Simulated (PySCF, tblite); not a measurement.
# C6H7N: Lewis adducts, NMR shifts

Wanted: Lewis adducts, NMR shifts for C6H7N (`N#CC1=CCCC1`).

Computed with tblite 0.8.0 and PySCF 2.14.0 and routines of our own; the level stands in each step. Atoms count from 0.

## (1) The system as given

14 atoms, charge 0, multiplicity 1; geometry from: start built from the parent or by distance geometry.

## (2) Relaxing the molecule with GFN2-xTB

The job: settings as JSON, then the geometry in Å.

```
{"job": {"kind": "relax", "xc": "GFN2-xTB", "basis": "xTB"}, "charge": 0, "multiplicity": 1}
N      3.420800     0.730700     0.977300
C      2.291300     0.548000     0.658400
C      0.973300     0.283800     0.317900
C      0.067700     1.254400    -0.038400
C     -1.270600     0.654100    -0.323500
C     -0.973800    -0.834400    -0.486500
C      0.347900    -1.067200     0.262100
H      0.285000     2.311900    -0.032300
H     -1.671400     1.059500    -1.262900
H     -1.978500     0.847700     0.488500
H     -0.838500    -1.086900    -1.545600
H     -1.785300    -1.465000    -0.097600
H      0.149200    -1.438600     1.304500
H      0.981500    -1.798900    -0.266200
```

On the command line:

```bash
OMP_NUM_THREADS=1 python redox_run.py task.json out
```

This one command runs all jobs of the session in turn.

Log:

```text
step      E/eV     max force
  0    -524.54227    4.586
  1    -524.07975   15.950
  2    -524.68391    1.819
  3    -524.69997    1.148
  4    -524.71438    0.211
  5    -524.71825    0.260
  6    -524.72184    0.219
  7    -524.72347    0.138
  8    -524.72440    0.073
  9    -524.72513    0.087
 10    -524.72550    0.063
 11    -524.72565    0.036
 12    -524.72573    0.036
 13    -524.72583    0.050
 14    -524.72596    0.058
 15    -524.72608    0.042
 16    -524.72619    0.029
 17    -524.72631    0.040
 18    -524.72644    0.042
 19    -524.72656    0.035
 20    -524.72665    0.024
 21    -524.72671    0.021
 22    -524.72676    0.025
 23    -524.72680    0.020
 24    -524.72683    0.012
 25    -524.72685    0.013
 26    -524.72687    0.012
 27    -524.72689    0.011
 28    -524.72690    0.008
```

Hardware: 1 thread of AMD EPYC 9R14, shared host.

Along the way: (the energy doesn't fall at every step)

```tsv
step	energy from step 0 (eV)	largest force (eV/Å)
0	0.0000	4.5859
1	0.4625	15.9495
2	-0.1416	1.8194
3	-0.1577	1.1484
4	-0.1721	0.2105
5	-0.1760	0.2599
6	-0.1796	0.2195
7	-0.1812	0.1381
8	-0.1821	0.0727
9	-0.1829	0.0873
10	-0.1832	0.0629
11	-0.1834	0.0358
12	-0.1835	0.0357
13	-0.1836	0.0495
14	-0.1837	0.0585
15	-0.1838	0.0424
16	-0.1839	0.0287
17	-0.1840	0.0399
18	-0.1842	0.0419
19	-0.1843	0.0346
20	-0.1844	0.0236
21	-0.1844	0.0207
22	-0.1845	0.0254
23	-0.1845	0.0195
24	-0.1846	0.0124
25	-0.1846	0.0126
26	-0.1846	0.0124
27	-0.1846	0.0107
28	-0.1846	0.0083
```

Close pairs (by a distance rule), those that changed most:

```tsv
bond	before (Å)	after (Å)	change (Å)
C2–C3	1.374	1.334	-0.040
N0–C1	1.188	1.148	-0.040
C6–H12	1.124	1.094	-0.030
C2–C6	1.490	1.509	+0.019
C1–C2	1.387	1.404	+0.017
C6–H13	1.103	1.090	-0.012
C4–C5	1.527	1.538	+0.012
C5–H11	1.099	1.088	-0.011
```

The final coordinates are the input of the step that follows.

## (3) Vibrational analysis with GFN2-xTB

The job: settings as JSON, then the geometry in Å.

```
{"job": {"kind": "ir", "xc": "GFN2-xTB", "basis": "xTB"}, "charge": 0, "multiplicity": 1}
N      3.390161     0.680047     0.979856
C      2.293767     0.525392     0.677459
C      0.957988     0.312528     0.302253
C      0.068021     1.251231    -0.025710
C     -1.265123     0.658474    -0.347212
C     -0.970367    -0.844877    -0.484962
C      0.355350    -1.069959     0.259518
H      0.248593     2.312240    -0.042237
H     -1.697896     1.085827    -1.252461
H     -1.960891     0.858423     0.473533
H     -0.844712    -1.096357    -1.538761
H     -1.772529    -1.460924    -0.083959
H      0.191175    -1.425566     1.280815
H      1.005107    -1.787423    -0.242465
```

Log:

```text
mode    cm-1     km/mol
  1     107.7      2.75
  2     153.5      5.99
  3     164.8      1.49
  4     351.3      3.54
  5     503.3      2.69
  6     534.2      6.50
  7     546.1      9.34
  8     643.3      3.26
  9     790.8     10.08
 10     826.6      1.13
 11     878.2      0.27
 12     912.5      0.37
 13     973.1      5.40
 14    1009.1      8.86
 15    1042.4      1.12
 16    1093.8      4.09
 17    1110.0      0.04
 18    1163.5      0.44
 19    1188.1      1.25
 20    1215.9      0.86
 21    1230.7     10.61
 22    1289.9      1.36
 23    1297.0      0.91
 24    1320.0      0.57
 25    1462.7      5.19
 26    1470.5      2.90
 27    1493.9      2.63
 28    1665.6     40.86
 29    2366.2    230.72
 30    2938.5     23.82
 31    2950.5     21.15
 32    2987.8     14.16
 33    2995.2     52.80
 34    3000.9     42.66
 35    3023.1     38.38
 36    3124.0     24.17
ZPE 298.018  H(298)-E 317.453  G(298)-E 218.217 kJ/mol  S 332.84 J/(mol K)
```

Which atoms move in the most intense modes:

```tsv
cm⁻¹	km/mol	atoms
1666	40.9	C2 52 %, C3 43 %
2366	230.7	C1 60 %, N0 39 %
2938	23.8	H9 86 %
2950	21.1	H12 85 %
2995	52.8	H8 38 %, H13 25 %, H10 24 %
3001	42.7	H13 56 %, H10 29 %
3023	38.4	H11 88 %
3124	24.2	H7 92 %
```

## (4) Geometry optimisation at PBE0-D3(BJ)/ma-def2-SVP

The job, as its differences from that of step 3:

```diff
@@ -1,2 +1,2 @@
-{"job": {"kind": "ir", "xc": "GFN2-xTB", "basis": "xTB"}, "charge": 0, "multiplicity": 1}
+{"job": {"xc": "PBE0", "basis": "ma-def2-SVP", "d3": "d3bj", "grid": 1, "kind": "geom"}, "charge": 0, "multiplicity": 1}
 N      3.390161     0.680047     0.979856
```

Log:

```text
step   0  E = -287.03652892  max force = 0.031205
step   1  E = -287.03834072  max force = 0.002005
step   2  E = -287.03836393  max force = 0.000262
step   3  E = -287.03836602  max force = 0.000121
optimisation converged
```

Run time: 24 s. Hardware: 1 thread of AMD EPYC 9R14, shared host; peak memory 0.74 GiB.

Along the way:

```tsv
step	energy from step 0 (eV)	largest force component (eV/Å)
0	0.0000	1.6046
1	-0.0493	0.1031
2	-0.0499	0.0135
3	-0.0500	0.0062
```

Close pairs (by a distance rule), those that changed most:

```tsv
bond	before (Å)	after (Å)	change (Å)
C1–C2	1.404	1.424	+0.021
C3–H7	1.076	1.092	+0.016
N0–C1	1.148	1.161	+0.013
C4–H9	1.094	1.107	+0.012
C4–H8	1.091	1.102	+0.011
C5–H11	1.088	1.099	+0.011
C2–C3	1.334	1.346	+0.011
C6–H12	1.094	1.105	+0.011
```

The next job starts from the end point, and lists it.

```tsv
at the end point	value
point group (found at 0.08 Å tolerance)	C1
rotational constants (GHz, main isotopes)	7.225, 1.813, 1.499
dipole moment (D)	4.84
```

## (5) Harmonic vibrations (C6H7N): PBE0-D3(BJ)/ma-def2-SVP

The job: settings as JSON, then the geometry in Å.

```
{"job": {"xc": "PBE0", "basis": "ma-def2-SVP", "d3": "d3bj", "grid": 2, "kind": "hessian"}, "charge": 0, "multiplicity": 1}
N      3.418230     0.707802     0.979891
C      2.312518     0.543178     0.667869
C      0.961838     0.302223     0.284824
C      0.068036     1.251926    -0.046193
C     -1.274495     0.656240    -0.339588
C     -0.973605    -0.846145    -0.485434
C      0.347618    -1.079706     0.266058
H      0.280813     2.323185    -0.056839
H     -1.748029     1.091751    -1.234052
H     -1.962239     0.865986     0.501705
H     -0.830569    -1.083687    -1.551261
H     -1.789826    -1.484682    -0.118971
H      0.188179    -1.427570     1.302387
H      0.996550    -1.824310    -0.219505
```

Log:

```text
coarse grid: 11920 points
cycle   1  E = -286.9501548590  dE =  8.861e-01  |g| = 4.160e-01  |ddm| = 6.429e+00
cycle   2  E = -286.8280834877  dE =  1.221e-01  |g| = 8.573e-01  |ddm| = 1.729e+00
cycle   3  E = -286.9927979701  dE = -1.647e-01  |g| = 1.204e-01  |ddm| = 8.966e-01
cycle   4  E = -286.9960844302  dE = -3.286e-03  |g| = 4.302e-02  |ddm| = 3.798e-01
cycle   5  E = -286.9965332747  dE = -4.488e-04  |g| = 7.962e-03  |ddm| = 1.388e-01
cycle   6  E = -286.9965491481  dE = -1.587e-05  |g| = 2.967e-03  |ddm| = 2.523e-02
cycle   7  E = -286.9965512321  dE = -2.084e-06  |g| = 1.194e-03  |ddm| = 6.689e-03
final grid: 115848 points
cycle   8  E = -287.0384232615  dE = -2.475e-05  |g| = 6.779e-03  |ddm| = 1.498e-01
cycle   9  E = -287.0384174048  dE =  5.857e-06  |g| = 8.435e-03  |ddm| = 3.904e-02
cycle  10  E = -287.0384355638  dE = -1.816e-05  |g| = 9.257e-04  |ddm| = 2.451e-02
cycle  11  E = -287.0384357377  dE = -1.739e-07  |g| = 4.296e-04  |ddm| = 1.754e-03
cycle  12  E = -287.0384357802  dE = -4.254e-08  |g| = 1.256e-04  |ddm| = 9.465e-04
cycle  13  E = -287.0384357830  dE = -2.760e-09  |g| = 5.946e-05  |ddm| = 2.014e-04
cycle  14  E = -287.0384357838  dE = -8.436e-10  |g| = 1.095e-05  |ddm| = 1.151e-04
cycle  15  E = -287.0384357839  dE = -3.092e-11  |g| = 1.059e-06  |ddm| = 3.100e-05
converged SCF energy = -287.0384357839

mode    cm-1
  1     131.0
  2     170.5
  3     185.5
  4     378.6
  5     515.9
  6     564.2
  7     577.4
  8     649.3
  9     823.0
 10     844.9
 11     897.5
 12     913.3
 13     936.6
 14     977.5
 15    1050.9
 16    1053.8
 17    1144.7
 18    1174.9
 19    1218.5
 20    1249.3
 21    1261.4
 22    1327.4
 23    1335.1
 24    1357.0
 25    1446.3
 26    1455.2
 27    1478.3
 28    1707.8
 29    2377.1
 30    3038.9
 31    3057.4
 32    3084.2
 33    3109.8
 34    3126.5
 35    3150.3
 36    3234.6
ZPE 305.074  H(298)-E 323.976  G(298)-E 225.882 kJ/mol  S 329.01 J/(mol K)
```

Wall time 5 min (1 thread of AMD EPYC 9R14, shared host); peak memory 2.3 GiB.

Zero-point energy 305.07 kJ/mol (xTB gave 298.02).

## (6) Single point (C₆H₇N): wB97X-D3(BJ)/ma-def2-SVP

Geometry: PBE0-D3(BJ)/ma-def2-SVP.

The job, as its differences from that of step 5:

```diff
@@ -1,2 +1,2 @@
-{"job": {"xc": "PBE0", "basis": "ma-def2-SVP", "d3": "d3bj", "grid": 2, "kind": "hessian"}, "charge": 0, "multiplicity": 1}
+{"job": {"kind": "sp", "xc": "wB97X", "basis": "ma-def2-SVP", "d3": "d3bj", "grid": 2}, "charge": 0, "multiplicity": 1}
 N      3.418230     0.707802     0.979891
```

Log:

```text
coarse grid: 11920 points
cycle   1  E = -287.4079748017  dE =  1.250e+00  |g| = 4.845e-01  |ddm| = 6.084e+00
cycle   2  E = -287.3643655539  dE =  4.361e-02  |g| = 7.259e-01  |ddm| = 1.534e+00
cycle   3  E = -287.4766039288  dE = -1.122e-01  |g| = 3.308e-02  |ddm| = 6.985e-01
cycle   4  E = -287.4771335982  dE = -5.297e-04  |g| = 1.452e-02  |ddm| = 2.004e-01
cycle   5  E = -287.4771874014  dE = -5.380e-05  |g| = 7.076e-03  |ddm| = 4.749e-02
cycle   6  E = -287.4772011862  dE = -1.378e-05  |g| = 8.912e-04  |ddm| = 1.804e-02
cycle   7  E = -287.4772016425  dE = -4.563e-07  |g| = 4.297e-04  |ddm| = 5.332e-03
final grid: 115848 points
cycle   8  E = -287.5076001039  dE = -1.401e-05  |g| = 1.982e-03  |ddm| = 6.507e-02
cycle   9  E = -287.5076006582  dE = -5.543e-07  |g| = 1.499e-03  |ddm| = 1.104e-02
cycle  10  E = -287.5076012102  dE = -5.520e-07  |g| = 1.499e-04  |ddm| = 3.863e-03
cycle  11  E = -287.5076012176  dE = -7.461e-09  |g| = 8.977e-05  |ddm| = 1.124e-03
converged SCF energy = -287.5076012176
```

It took 4.3 s on 1 thread of AMD EPYC 9R14, shared host; peak memory 0.88 GiB.

## (7) Optimising the geometry with GFN2-xTB

This step treats C₆H₈N−, `[N-]=C=C1CCCC1`.

The job: settings as JSON, then the geometry in Å.

```
{"job": {"kind": "relax", "xc": "GFN2-xTB", "basis": "xTB"}, "charge": -1, "multiplicity": 1}
N      3.434500     0.701700     0.974600
C      2.301800     0.551800     0.644900
C      0.979300     0.294600     0.288000
C      0.065500     1.266500    -0.066800
C     -1.277700     0.652400    -0.328300
C     -0.984600    -0.847900    -0.494200
C      0.348000    -1.073900     0.255100
H      0.292300     2.332200    -0.051800
H     -1.739000     1.084900    -1.235300
H     -1.971600     0.863300     0.507000
H     -0.837500    -1.087700    -1.558100
H     -1.798300    -1.491400    -0.119100
H      0.177000    -1.425200     1.319000
H      1.004000    -1.826200    -0.228400
H     -0.130000     1.362900     1.036100
```

Log:

```text
step      E/eV     max force
  0    -540.98563    9.721
  1    -541.95888    6.599
  2    -542.20438   10.069
  3    -542.87386    2.874
  4    -543.16186    1.469
  5    -543.30855    1.018
  6    -543.37153    0.741
  7    -543.42007    0.611
  8    -543.46745    0.561
  9    -543.49550    0.360
 10    -543.50940    0.251
 11    -543.51713    0.222
 12    -543.52217    0.200
 13    -543.52549    0.134
 14    -543.52769    0.099
 15    -543.52922    0.094
 16    -543.53031    0.082
 17    -543.53107    0.060
 18    -543.53168    0.063
 19    -543.53242    0.084
 20    -543.53352    0.096
 21    -543.53498    0.097
 22    -543.53636    0.091
 23    -543.53732    0.099
 24    -543.53811    0.089
 25    -543.53904    0.071
 26    -543.54019    0.089
 27    -543.54118    0.078
 28    -543.54180    0.055
 29    -543.54221    0.062
 30    -543.54260    0.052
 31    -543.54297    0.042
 32    -543.54326    0.047
 33    -543.54350    0.050
 34    -543.54381    0.052
 35    -543.54433    0.075
 36    -543.54508    0.092
 37    -543.54600    0.081
 38    -543.54698    0.105
 39    -543.54810    0.118
 40    -543.54950    0.109
 41    -543.55109    0.106
 42    -543.55249    0.097
 43    -543.55358    0.089
 44    -543.55448    0.077
 45    -543.55505    0.205
 46    -543.55567    0.111
 47    -543.55664    0.069
 48    -543.55795    0.147
 49    -543.55893    0.146
 50    -543.56121    0.242
 51    -543.56382    0.228
 52    -543.56449    0.352
 53    -543.56979    0.205
 54    -543.57344    0.225
 55    -543.57693    0.270
 56    -543.58027    0.150
 57    -543.58248    0.098
 58    -543.58398    0.091
 59    -543.58569    0.068
 60    -543.58659    0.076
 61    -543.58711    0.073
 62    -543.58743    0.066
 63    -543.58771    0.036
 64    -543.58793    0.033
 65    -543.58815    0.049
 66    -543.58834    0.064
 67    -543.58850    0.063
 68    -543.58863    0.051
 69    -543.58874    0.035
 70    -543.58888    0.028
 71    -543.58905    0.034
 72    -543.58928    0.044
 73    -543.58949    0.041
 74    -543.58962    0.024
 75    -543.58969    0.022
 76    -543.58973    0.017
 77    -543.58978    0.019
 78    -543.58982    0.021
 79    -543.58986    0.020
 80    -543.58992    0.021
 81    -543.58999    0.021
 82    -543.59007    0.020
 83    -543.59015    0.027
 84    -543.59023    0.031
 85    -543.59033    0.032
 86    -543.59048    0.031
 87    -543.59071    0.045
 88    -543.59106    0.057
 89    -543.59168    0.079
 90    -543.59269    0.117
 91    -543.59411    0.120
 92    -543.59589    0.093
 93    -543.59651    0.330
 94    -543.59798    0.099
 95    -543.59894    0.071
 96    -543.59977    0.215
 97    -543.60073    0.160
 98    -543.60125    0.049
 99    -543.60212    0.070
100    -543.60264    0.090
101    -543.60311    0.044
102    -543.60345    0.071
103    -543.60354    0.032
104    -543.60365    0.025
105    -543.60375    0.069
106    -543.60384    0.053
107    -543.60392    0.079
108    -543.60401    0.037
109    -543.60408    0.014
110    -543.60410    0.020
111    -543.60412    0.011
112    -543.60414    0.007
```

Hardware: 1 thread of AMD EPYC 9R14, shared host.

Relaxation path: (not every step is listed)

```tsv
step	energy from step 0 (eV)	largest force (eV/Å)
0	0.0000	9.7207
1	-0.9733	6.5993
2	-1.2188	10.0690
3	-1.8882	2.8743
4	-2.1762	1.4685
5	-2.3229	1.0178
6	-2.3859	0.7413
7	-2.4344	0.6107
8	-2.4818	0.5608
17	-2.5454	0.0595
26	-2.5546	0.0890
35	-2.5587	0.0748
44	-2.5688	0.0766
53	-2.5842	0.2049
62	-2.6018	0.0662
71	-2.6034	0.0343
80	-2.6043	0.0205
89	-2.6060	0.0787
98	-2.6156	0.0491
107	-2.6183	0.0790
108	-2.6184	0.0373
109	-2.6184	0.0142
110	-2.6185	0.0202
111	-2.6185	0.0108
112	-2.6185	0.0073
```

Distances of close pairs at the start and the end, largest changes first:

```tsv
bond	before (Å)	after (Å)	change (Å)
C2–C3	1.380	1.512	+0.131
C1–C2	1.394	1.348	-0.046
C3–C4	1.500	1.530	+0.030
C6–H12	1.133	1.110	-0.024
C3–H14	1.124	1.102	-0.023
C3–H7	1.090	1.110	+0.020
C5–C6	1.545	1.531	-0.014
C4–H9	1.106	1.094	-0.012
```

The next job starts from the end point, and lists it.

## (8) Infrared spectrum with GFN2-xTB

The job: settings as JSON, then the geometry in Å.

```
{"job": {"kind": "ir", "xc": "GFN2-xTB", "basis": "xTB"}, "charge": -1, "multiplicity": 1}
N      3.408452     0.598641     1.019308
C      2.272374     0.435519     0.754973
C      0.952353     0.250262     0.555366
C      0.007154     1.343964     0.113429
C     -1.317307     0.607979    -0.097065
C     -0.886801    -0.769716    -0.593406
C      0.326203    -1.098399     0.281793
H      0.312184     1.831207    -0.836264
H     -1.988671     1.119767    -0.796366
H     -1.838820     0.502684     0.859111
H     -0.579862    -0.696700    -1.641343
H     -1.689173    -1.514170    -0.523637
H     -0.021064    -1.599883     1.208822
H      1.005778    -1.808095    -0.213145
H     -0.099135     2.155060     0.851126
```

Log:

```text
mode    cm-1     km/mol
  1      36.6      0.66
  2     150.8     10.21
  3     162.8      6.98
  4     238.2      0.37
  5     415.8     38.72
  6     480.9      1.06
  7     549.5      4.85
  8     558.3      2.96
  9     777.6      0.82
 10     867.7      0.18
 11     876.9      0.11
 12     940.2      3.32
 13     963.9      0.15
 14    1005.6      1.72
 15    1062.1      2.34
 16    1079.1      0.61
 17    1089.3      1.07
 18    1141.1      0.19
 19    1176.6      6.12
 20    1214.2      4.72
 21    1219.1      2.89
 22    1280.4     16.81
 23    1291.1     33.26
 24    1314.3      6.01
 25    1319.4      3.34
 26    1388.1     19.40
 27    1493.6      5.61
 28    1501.9      1.51
 29    1520.8     39.77
 30    1528.1      6.03
 31    2265.3    855.78
 32    2678.9    262.72
 33    2690.3    140.09
 34    2826.8    219.79
 35    2844.8    117.81
 36    2891.7    183.89
 37    2900.1    161.69
 38    2942.3     72.84
 39    2946.4    183.31
ZPE 320.783  H(298)-E 341.440  G(298)-E 239.446 kJ/mol  S 342.09 J/(mol K)
```

The strongest bands and the atoms that carry them (share of the mass-weighted mode):

```tsv
cm⁻¹	km/mol	atoms
2265	855.8	C1 65 %, N0 31 %
2679	262.7	H7 83 %
2690	140.1	H12 84 %
2827	219.8	H14 85 %
2845	117.8	H13 87 %
2892	183.9	H11 85 %
2900	161.7	H8 83 %
2946	183.3	H9 61 %, H10 29 %
```

## (9) Optimising the geometry at PBE0-D3(BJ)/ma-def2-SVP

This step treats C6H8N−, `[N-]=C=C1CCCC1`.

The job, as its differences from that of step 8:

```diff
@@ -1,2 +1,2 @@
-{"job": {"kind": "ir", "xc": "GFN2-xTB", "basis": "xTB"}, "charge": -1, "multiplicity": 1}
+{"job": {"xc": "PBE0", "basis": "ma-def2-SVP", "d3": "d3bj", "grid": 1, "kind": "geom"}, "charge": -1, "multiplicity": 1}
 N      3.408452     0.598641     1.019308
```

Log:

```text
step   0  E = -287.65440686  max force = 0.027654
step   1  E = -287.65637724  max force = 0.006954
step   2  E = -287.65672595  max force = 0.003676
step   3  E = -287.65681024  max force = 0.000573
step   4  E = -287.65682354  max force = 0.000775
step   5  E = -287.65683968  max force = 0.001410
step   6  E = -287.65685836  max force = 0.000773
step   7  E = -287.65686492  max force = 0.000074
optimisation converged
```

Wall time 52 s (1 thread of AMD EPYC 9R14, shared host); peak memory 0.75 GiB.

Step by step:

```tsv
step	energy from step 0 (eV)	largest force component (eV/Å)
0	0.0000	1.4220
1	-0.0536	0.3576
2	-0.0631	0.1890
3	-0.0654	0.0295
4	-0.0658	0.0399
5	-0.0662	0.0725
6	-0.0667	0.0397
7	-0.0669	0.0038
```

Close pairs (by a distance rule), those that changed most:

```tsv
bond	before (Å)	after (Å)	change (Å)
C1–C2	1.348	1.375	+0.027
N0–C1	1.178	1.189	+0.011
C4–H9	1.094	1.105	+0.011
C5–H10	1.094	1.105	+0.011
C6–H12	1.110	1.120	+0.011
C4–H8	1.096	1.106	+0.009
C6–H13	1.100	1.109	+0.009
C5–H11	1.097	1.106	+0.009
```

The end geometry stands in the next job.

```tsv
at the end point	value
rotational constants (GHz, main isotopes)	6.559, 1.794, 1.482
```

## (10) Harmonic vibrations (C₆H₈N−): PBE0-D3(BJ)/ma-def2-SVP

The job: settings as JSON, then the geometry in Å.

```
{"job": {"xc": "PBE0", "basis": "ma-def2-SVP", "d3": "d3bj", "grid": 2, "kind": "hessian"}, "charge": -1, "multiplicity": 1}
N      3.487786     0.598736     0.910308
C      2.342605     0.432614     0.637012
C      1.018732     0.240733     0.319879
C      0.046430     1.349374    -0.004529
C     -1.309078     0.629322     0.004213
C     -0.976497    -0.787406    -0.463016
C      0.340977    -1.105607     0.254373
H      0.206330     1.825120    -1.004736
H     -2.078439     1.124681    -0.616147
H     -1.697527     0.586164     1.038268
H     -0.808408    -0.779900    -1.555567
H     -1.783419    -1.514552    -0.256105
H      0.113104    -1.560659     1.252328
H      0.917540    -1.879503    -0.292532
H      0.051415     2.190585     0.719894
```

Log:

```text
coarse grid: 12544 points
cycle   1  E = -287.5154673989  dE =  7.728e-01  |g| = 5.510e-01  |ddm| = 5.787e+00
cycle   2  E = -287.3656891473  dE =  1.498e-01  |g| = 9.266e-01  |ddm| = 6.273e+01
cycle   3  E = -287.6089434312  dE = -2.433e-01  |g| = 1.613e-01  |ddm| = 6.184e+01
cycle   4  E = -287.6134784778  dE = -4.535e-03  |g| = 8.901e-02  |ddm| = 6.607e-01
cycle   5  E = -287.6153316017  dE = -1.853e-03  |g| = 2.109e-02  |ddm| = 5.703e-01
cycle   6  E = -287.6154456387  dE = -1.140e-04  |g| = 4.707e-03  |ddm| = 2.045e-01
cycle   7  E = -287.6154523421  dE = -6.703e-06  |g| = 6.536e-04  |ddm| = 1.012e-01
final grid: 121216 points
cycle   8  E = -287.6568977220  dE = -2.635e-05  |g| = 7.280e-03  |ddm| = 1.756e-01
cycle   9  E = -287.6568868912  dE =  1.083e-05  |g| = 9.818e-03  |ddm| = 5.682e-02
cycle  10  E = -287.6569122381  dE = -2.535e-05  |g| = 1.348e-03  |ddm| = 2.878e-02
cycle  11  E = -287.6569126648  dE = -4.267e-07  |g| = 4.945e-04  |ddm| = 3.876e-03
cycle  12  E = -287.6569127171  dE = -5.232e-08  |g| = 1.507e-04  |ddm| = 2.266e-03
cycle  13  E = -287.6569127233  dE = -6.137e-09  |g| = 2.432e-05  |ddm| = 2.320e-03
cycle  14  E = -287.6569127236  dE = -3.197e-10  |g| = 6.166e-06  |ddm| = 1.243e-03
cycle  15  E = -287.6569127236  dE = -2.922e-11  |g| = 3.303e-06  |ddm| = 3.766e-04
converged SCF energy = -287.6569127236

mode    cm-1
  1      48.7
  2     129.4
  3     173.3
  4     267.2
  5     491.2
  6     551.4
  7     588.2
  8     621.5
  9     765.1
 10     868.2
 11     872.8
 12     920.2
 13     921.1
 14     966.6
 15    1034.3
 16    1059.8
 17    1081.1
 18    1148.9
 19    1216.1
 20    1218.9
 21    1235.0
 22    1268.7
 23    1284.2
 24    1319.6
 25    1322.4
 26    1395.4
 27    1444.9
 28    1451.6
 29    1474.3
 30    1487.6
 31    2184.1
 32    2828.2
 33    2845.7
 34    2962.2
 35    2976.4
 36    3017.7
 37    3028.5
 38    3064.1
 39    3080.0
ZPE 326.667  H(298)-E 346.824  G(298)-E 245.804 kJ/mol  S 338.82 J/(mol K)
```

Run time: 6.1 min. Hardware: 1 thread of AMD EPYC 9R14, shared host; peak memory 2.4 GiB.

Zero-point energy 326.67 kJ/mol (xTB gave 320.78).

(Part 1 of 3 ends here.)
